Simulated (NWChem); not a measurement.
Molecule: C3H6Si; SMILES C(#C[SiH3])C

Program: NWChem. Medium grid unless said otherwise, to which SCAN and Minnesota functionals are sensitive. The geometry was optimised at B3LYP/6-31G* (spherical d). B3LYP is NWChem's, with the RPA form of VWN correlation. Total energies of different functionals are on different scales.

```tsv
level	energy (Ha)	highest occupied level (eV)	orbital gap (eV)	dipole (D)	relative time
PBE/def2-TZVP	-407.0966	-6.54	5.79	1.71	1
B3LYP/def2-TZVP	-407.4464	-7.49	7.47	1.67	1
r2SCAN/def2-TZVP	-407.3107	-6.77	6.26	1.80	1
Hartree-Fock/def2-TZVP	-406.0354	-10.39	13.88	1.71	1
CAM-B3LYP/def2-TZVP	-407.3510	-9.05	10.36	1.65	8
PW6B95/def2-TZVP	-407.8286	-7.80	8.05	1.67	1
```

Relative times are rough (shared machine, one core).
